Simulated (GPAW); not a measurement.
MgB in GPAW: the effect of functional

Crystal: MgB.

```
Mg B
1.0
     2.89515    0.00000    0.00000
     0.00000    2.89515    0.00000
     0.00000    0.00000    2.89515
Mg B
1 1
Direct
  0.00000 0.00000 0.00000
  0.50000 0.50000 0.50000
```

The cell was built by a generator and needn't be a form met in nature.

Alike in all runs:

```yaml
Program: GPAW 26.7.0
Task: relaxation of cell and atoms
Cutoff: 800 eV
Basis: pw
k_mesh: 9 × 9 × 9
Occupations: fermi-dirac, width 0.05 eV
Spin: no spin polarisation
```

Each run relaxes the cell or the atoms first.

Task: One run gave: relaxed volume 11.41 Å³/atom. Which functional did it use?
A. LDA
B. r2SCAN
C. revPBE
D. AM05
E. BLYP

Result: A.

```tsv
functional	potentials or basis	relaxed volume (Å³/atom)
LDA	the program's PAW data sets (release 1.2.1) made for this functional	11.41
BLYP	PAW data sets generated in the run's folder for this functional	12.48
AM05	PAW data sets generated in the run's folder for this functional	11.82
RPBE	the program's PAW data sets (release 1.2.1) made for this functional	12.50
r2SCAN	GPAW PAW data sets (gpaw-data 1.2.1)	12.04
PW91	PAW data sets generated in the run's folder for this functional	12.13
PBEsol	PAW data sets generated in the run's folder for this functional	11.86
revPBE	the program's PAW data sets (release 1.2.1) made for this functional	12.43
```

Caveats: the real-space grid changes only in steps as the cell moves; the PAW data sets were made with another functional, which shifts forces and pressure a little (some runs); the relaxation stopped at its first step, so nothing moved (some runs).

Runs at the PBE level aren't shown here.

Timing: 8 timed runs behind this (inputs of 2 atoms) took 8.4 to 67 s of wall time each (median 18 s), on one thread of Arm Neoverse V2. Among them: PW91 cell relaxation, 8.4 s; BLYP cell relaxation, 16 s; RPBE cell relaxation, 18 s; PBEsol cell relaxation, 18 s; LDA cell relaxation, 23 s; r2SCAN cell relaxation, 67 s. Each time covers all that its run computed. The hosts were shared with other jobs.
